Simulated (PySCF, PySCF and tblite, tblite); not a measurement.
# C₃H₁₁BNP: a path driven as rotation about a bond, and NMR exchange, part 3 of 3

PySCF and tblite. Atoms count from 0. Earlier steps stand in the parts before.

### 11 Shieldings, start: LC-wPBE/pcSseg-1 in acetone

The job: settings as JSON, then the geometry in Å.

```
{"job": {"kind": "nmr", "xc": "LC-wPBE", "basis": "pcSseg-1", "solvent": "acetone", "pop": false}, "charge": 0, "multiplicity": 1}
C     -1.232672    -1.278123    -0.188950
C     -0.467359    -0.132132     0.487595
C     -1.370168     1.101181     0.585830
B      0.922084     0.117483    -0.265620
N      1.245816     1.342666    -0.812154
P      2.137117    -1.352869    -0.520667
H     -2.139594    -1.519561     0.363282
H     -1.511630    -0.998944    -1.203155
H     -0.610656    -2.171010    -0.242438
H     -0.251586    -0.457730     1.514300
H     -2.284655     0.862302     1.126546
H     -0.867272     1.909358     1.113803
H     -1.649801     1.451279    -0.406439
H      2.096857     1.522674    -1.320112
H      0.639927     2.145892    -0.772719
H      2.038412    -1.874318     0.757552
H      3.298181    -0.656118    -0.226566
```

The program printed:

```text
coarse grid: 13856 points
cycle   1  E = -541.6077979878  dE =  7.296e-01  |g| = 3.452e-01  |ddm| = 3.382e+00
cycle   2  E = -541.6363472746  dE = -2.855e-02  |g| = 2.228e-01  |ddm| = 4.354e-01
cycle   3  E = -541.6460777819  dE = -9.731e-03  |g| = 5.336e-02  |ddm| = 1.504e-01
cycle   4  E = -541.6469228565  dE = -8.451e-04  |g| = 1.463e-02  |ddm| = 7.159e-02
cycle   5  E = -541.6469900542  dE = -6.720e-05  |g| = 4.159e-03  |ddm| = 2.073e-02
cycle   6  E = -541.6469979726  dE = -7.918e-06  |g| = 1.153e-03  |ddm| = 8.450e-03
final grid: 126848 points
cycle   7  E = -541.6907613026  dE = -5.598e-05  |g| = 7.399e-03  |ddm| = 2.992e-02
cycle   8  E = -541.6907667036  dE = -5.401e-06  |g| = 5.265e-03  |ddm| = 8.261e-03
cycle   9  E = -541.6907713496  dE = -4.646e-06  |g| = 6.109e-04  |ddm| = 3.341e-03
cycle  10  E = -541.6907714064  dE = -5.671e-08  |g| = 2.069e-04  |ddm| = 5.865e-04
cycle  11  E = -541.6907714084  dE = -2.085e-09  |g| = 5.657e-05  |ddm| = 3.130e-04
cycle  12  E = -541.6907714096  dE = -1.183e-09  |g| = 1.409e-05  |ddm| = 8.558e-05
cycle  13  E = -541.6907714098  dE = -1.594e-10  |g| = 3.819e-06  |ddm| = 4.815e-05
converged SCF energy = -541.6907714098

GIAO shielding tensors (ppm)
atom      isotropic    diamagn.    paramagn.     s11        s22        s33       span
  0 C      170.799     249.221     -78.422    155.016    168.982    188.398     33.382
  1 C      168.901     248.971     -80.070    151.902    173.296    181.505     29.602
  2 C      173.314     248.659     -75.345    162.553    166.628    190.761     28.208
  3 B       51.310     195.326    -144.016     13.452     23.779    116.698    103.246
  4 N      156.707     317.845    -161.138     57.839    190.719    221.563    163.724
  5 P      579.133     968.630    -389.496    497.962    606.515    632.923    134.961
  6 H       30.651      30.798      -0.147     26.160     28.183     37.610     11.449
  7 H       31.199      31.487      -0.287     27.824     28.903     36.871      9.047
  8 H       30.619      31.591      -0.973     24.685     30.929     36.242     11.557
  9 H       30.705      33.597      -2.892     26.136     29.873     36.104      9.968
 10 H       30.761      30.722       0.039     25.940     28.678     37.666     11.727
 11 H       30.593      31.622      -1.028     25.857     28.482     37.440     11.583
 12 H       31.010      32.010      -0.999     27.465     29.030     36.535      9.071
 13 H       27.054      30.264      -3.210     21.324     25.426     34.410     13.085
 14 H       26.996      32.222      -5.226     20.975     26.222     33.792     12.816
 15 H       30.287      31.361      -1.073     24.754     29.102     37.006     12.252
 16 H       30.147      30.679      -0.532     24.804     27.700     37.938     13.134
```

Wall time 21 s (1 thread of INTEL XEON PLATINUM 8581C at 2.10GHz, shared host); peak memory 0.89 GiB.

In short: HOMO -9.60 eV, LUMO 2.73 eV; dipole 3.22 D.

### 12 Single-point energy, saddle of leg 1: LC-wPBE/pcSseg-1 in acetone

The job: settings as JSON, then the geometry in Å.

```
{"job": {"kind": "sp", "xc": "LC-wPBE", "basis": "pcSseg-1", "solvent": "acetone", "pop": false}, "charge": 0, "multiplicity": 1}
C     -1.179459    -1.318471    -0.166320
C     -0.459038    -0.116953     0.463491
C     -1.375919     1.111061     0.434687
B      0.971423     0.108331    -0.221054
N      1.425765     1.374304    -0.779946
P      2.144647    -1.356261    -0.489753
H     -2.106042    -1.535003     0.362959
H     -1.419385    -1.110472    -1.207351
H     -0.545316    -2.204145    -0.135153
H     -0.286497    -0.369646     1.519742
H     -2.315746     0.901696     0.942797
H     -0.905699     1.959613     0.928621
H     -1.603921     1.393731    -0.591829
H      0.832211     1.722702    -1.522885
H      1.490503     2.121022    -0.099922
H      2.013450    -1.975378     0.739213
H      3.319024    -0.706130    -0.177299
```

The program printed:

```text
coarse grid: 13856 points
cycle   1  E = -541.5587769824  dE =  7.025e-01  |g| = 3.996e-01  |ddm| = 3.400e+00
cycle   2  E = -541.5903519439  dE = -3.157e-02  |g| = 2.732e-01  |ddm| = 6.113e-01
cycle   3  E = -541.6049632181  dE = -1.461e-02  |g| = 4.984e-02  |ddm| = 2.393e-01
cycle   4  E = -541.6057590180  dE = -7.958e-04  |g| = 1.257e-02  |ddm| = 7.968e-02
cycle   5  E = -541.6058241553  dE = -6.514e-05  |g| = 4.739e-03  |ddm| = 2.351e-02
cycle   6  E = -541.6058327425  dE = -8.587e-06  |g| = 1.239e-03  |ddm| = 9.112e-03
final grid: 126848 points
cycle   7  E = -541.6490220152  dE = -5.482e-05  |g| = 7.560e-03  |ddm| = 2.940e-02
cycle   8  E = -541.6490280031  dE = -5.988e-06  |g| = 5.350e-03  |ddm| = 9.483e-03
cycle   9  E = -541.6490320150  dE = -4.012e-06  |g| = 5.349e-04  |ddm| = 3.981e-03
cycle  10  E = -541.6490320728  dE = -5.783e-08  |g| = 1.930e-04  |ddm| = 7.225e-04
cycle  11  E = -541.6490321193  dE = -4.653e-08  |g| = 5.717e-05  |ddm| = 3.457e-04
cycle  12  E = -541.6490321214  dE = -2.070e-09  |g| = 2.084e-05  |ddm| = 1.237e-04
cycle  13  E = -541.6490321220  dE = -5.475e-10  |g| = 5.827e-06  |ddm| = 8.635e-05
converged SCF energy = -541.6490321220
```

Run time: 9.6 s. Hardware: 1 thread of INTEL XEON PLATINUM 8581C at 2.10GHz, shared host; peak memory 0.73 GiB.

Key values: HOMO -9.13 eV, LUMO 1.42 eV; dipole 3.16 D.

Single-point energy: LC-wPBE/pcSseg-1 in acetone:

The job: settings as JSON, then the geometry in Å.

```
{"job": {"kind": "sp", "xc": "LC-wPBE", "basis": "pcSseg-1", "solvent": "acetone", "pop": false}, "charge": 0, "multiplicity": 1}
C     -1.163448    -1.326214    -0.162686
C     -0.431606    -0.120226     0.445763
C     -1.339079     1.112308     0.410904
B      0.988917     0.105241    -0.239951
N      1.359883     1.413608    -0.750266
P      2.142932    -1.413667    -0.491232
H     -2.082303    -1.533518     0.382809
H     -1.418885    -1.123855    -1.200656
H     -0.535289    -2.216739    -0.134557
H     -0.249290    -0.363160     1.503016
H     -2.267398     0.922746     0.947139
H     -0.838931     1.963374     0.863667
H     -1.579222     1.371360    -0.616730
H      2.176991     1.827168    -0.321340
H      1.521550     1.424555    -1.749306
H      1.950728    -2.016749     0.735082
H      3.328058    -0.806616    -0.118235
```

The program printed:

```text
coarse grid: 13856 points
cycle   1  E = -541.5572496624  dE =  6.953e-01  |g| = 4.030e-01  |ddm| = 3.399e+00
cycle   2  E = -541.5886534507  dE = -3.140e-02  |g| = 2.770e-01  |ddm| = 6.120e-01
cycle   3  E = -541.6037778449  dE = -1.512e-02  |g| = 4.963e-02  |ddm| = 2.493e-01
cycle   4  E = -541.6045541819  dE = -7.763e-04  |g| = 1.254e-02  |ddm| = 7.725e-02
cycle   5  E = -541.6046155764  dE = -6.139e-05  |g| = 4.470e-03  |ddm| = 2.250e-02
cycle   6  E = -541.6046215812  dE = -6.005e-06  |g| = 1.157e-03  |ddm| = 8.303e-03
final grid: 126848 points
cycle   7  E = -541.6481283424  dE = -5.456e-05  |g| = 7.678e-03  |ddm| = 2.933e-02
cycle   8  E = -541.6481332691  dE = -4.927e-06  |g| = 5.578e-03  |ddm| = 9.923e-03
cycle   9  E = -541.6481386822  dE = -5.413e-06  |g| = 5.442e-04  |ddm| = 4.254e-03
cycle  10  E = -541.6481387474  dE = -6.518e-08  |g| = 1.877e-04  |ddm| = 7.389e-04
cycle  11  E = -541.6481387613  dE = -1.390e-08  |g| = 5.546e-05  |ddm| = 3.449e-04
cycle  12  E = -541.6481387633  dE = -2.049e-09  |g| = 2.070e-05  |ddm| = 1.238e-04
cycle  13  E = -541.6481387639  dE = -6.069e-10  |g| = 6.619e-06  |ddm| = 8.864e-05
converged SCF energy = -541.6481387639
```

Run time: 9.4 s. Hardware: 1 thread of INTEL XEON PLATINUM 8581C at 2.10GHz, shared host; peak memory 0.73 GiB.

In short: HOMO -9.02 eV, LUMO 1.41 eV; dipole 1.61 D.

### 13 Second level: LC-wPBE/pcSseg-1 + D3(BJ), IEF-PCM acetone

The job: settings as JSON, then the geometry in Å.

```
{"job": {"smiles": "CC(C)B(N)P", "charge": 0, "mult": 1, "motion": "rotation", "what": "aminoborane", "atoms": [3, 4], "drives": [{"terms": [["t", [1, 3, 4, 13], 0.25], ["t", [1, 3, 4, 14], 0.25], ["t", [5, 3, 4, 13], 0.25], ["t", [5, 3, 4, 14], 0.25]], "by": 180, "n": 12}], "flip": [3, 4], "study": "path", "level": {"kind": "nmr", "xc": "LC-wPBE", "basis": "pcSseg-1", "solvent": "acetone", "wide": true}, "fields": [300, 400, 500], "first": 4, "seed": 28, "kind": "pathvar"}, "charge": 0, "multiplicity": 1}
C     -1.232672    -1.278123    -0.188950
C     -0.467359    -0.132132     0.487595
C     -1.370168     1.101181     0.585830
B      0.922084     0.117483    -0.265620
N      1.245816     1.342666    -0.812154
P      2.137117    -1.352869    -0.520667
H     -2.139594    -1.519561     0.363282
H     -1.511630    -0.998944    -1.203155
H     -0.610656    -2.171010    -0.242438
H     -0.251586    -0.457730     1.514300
H     -2.284655     0.862302     1.126546
H     -0.867272     1.909358     1.113803
H     -1.649801     1.451279    -0.406439
H      2.096857     1.522674    -1.320112
H      0.639927     2.145892    -0.772719
H      2.038412    -1.874318     0.757552
H      3.298181    -0.656118    -0.226566
```

The program printed:

```text
stationary points (kcal/mol above the start)
  n  kind          group   xTB      DFT    lowest mode
  0  minimum      C1       0.00     0.00      44.7
  1  saddle       C1      21.42    26.16    -542.4
  2  saddle       C1      22.20    26.76    -576.6
  3  minimum      C1       0.00     0.00      45.4

GFN2-xTB energies: T/K, barrier G, reaction G (kcal/mol), k forward, k back (1/s)
 150.00    19.76     0.00   1.16e-16   1.17e-16
 200.00    19.75     0.00   2.71e-09   2.73e-09
 250.00    19.75     0.00   7.69e-05   7.74e-05
 298.15    19.74     0.00     0.0602     0.0606
 350.00    19.75     0.00       10.4       10.5
 400.00    19.75     0.00        429        431
 500.00    19.78     0.01   8.07e+04   8.11e+04

PBE0/pcSseg-1 + D3(BJ), IEF-PCM acetone energies: T/K, barrier G, reaction G (kcal/mol), k forward, k back (1/s)
 150.00    24.03     0.00   8.16e-23   8.23e-23
 200.00    24.02     0.00   6.95e-14      7e-14
 250.00    24.02     0.00   1.68e-08   1.69e-08
 298.15    24.01     0.00   5.24e-05   5.27e-05
 350.00    24.02     0.00      0.026     0.0261
 400.00    24.02     0.00       2.29        2.3
 500.00    24.05     0.00   1.24e+03   1.24e+03

LC-wPBE/pcSseg-1 + D3(BJ), IEF-PCM acetone energies: T/K, barrier G, reaction G (kcal/mol), k forward, k back (1/s)
 150.00    24.50     0.00   1.59e-23    1.6e-23
 200.00    24.49     0.00      2e-14   2.01e-14
 250.00    24.48     0.00   6.16e-09    6.2e-09
 298.15    24.48     0.00   2.24e-05   2.25e-05
 350.00    24.48     0.00     0.0126     0.0126
 400.00    24.49     0.00       1.21       1.21
 500.00    24.52     0.00        740        744
```

Wall time 1.7 min (1 thread of INTEL XEON PLATINUM 8581C at 2.10GHz, shared host); peak memory 0.89 GiB. This counts the runs that the step sums up.

Barriers by level (kcal/mol; entropies in cal/(mol K)). Zero-point and thermal terms come from xTB in every row. ΔG‡ leaves symmetry out; the rate counts equivalent paths (a factor of 2) and all 2 saddles; effective ΔG‡, where given, is the barrier that would give that rate by Eyring's equation alone:

```
                                     level    ΔE‡  with zero-point    ΔH‡   ΔS‡  ΔG‡ (298 K)  ΔE of reaction  k at 298 K (1/s)  effective ΔG‡
                                  GFN2-xTB  21.42            19.77  19.72  -0.1        19.74            0.00              0.06          19.12
   PBE0/pcSseg-1 + D3(BJ), IEF-PCM acetone  25.69            24.04  23.99  -0.1        24.01            0.00           5.2e-05          23.29
LC-wPBE/pcSseg-1 + D3(BJ), IEF-PCM acetone  26.16            24.50  24.46  -0.1        24.48            0.00           2.2e-05          23.80
```

### 14 Outcome

What follows sums up all 3 parts.

```
                                         quantity                               value
barrier (PBE0/pcSseg-1 + D3(BJ), IEF-PCM acetone)  ΔE‡ 25.7, ΔG‡(298 K) 24.0 kcal/mol
                               barrier (GFN2-xTB)                   ΔE‡ 21.4 kcal/mol
                                    rate at 298 K                         5.2e-05 s⁻¹
                                  end of the path   the start, renumbered or mirrored
                            coalescence of ¹H H13                    440 K at 500 MHz
```

The barrier is 25.7 kcal/mol at the DFT level (xTB: 21.4); with thermal terms and the count of paths the DFT value gives a rate of 5.2e-05 s⁻¹ at 298 K. An error of 1.4 kcal/mol changes that rate tenfold. The ¹H lines of H13 and its partners, 19 Hz apart at 500 MHz, merge at 440 K, so by this path alone the exchange at 298 K is slow for them; other paths were not followed. LC-wPBE/pcSseg-1 + D3(BJ), IEF-PCM acetone moves the barrier from 25.7 to 26.2 kcal/mol.

Hardware used for the timed runs behind this: one thread of Intel Xeon Platinum 8581C. The machines were shared with other jobs.
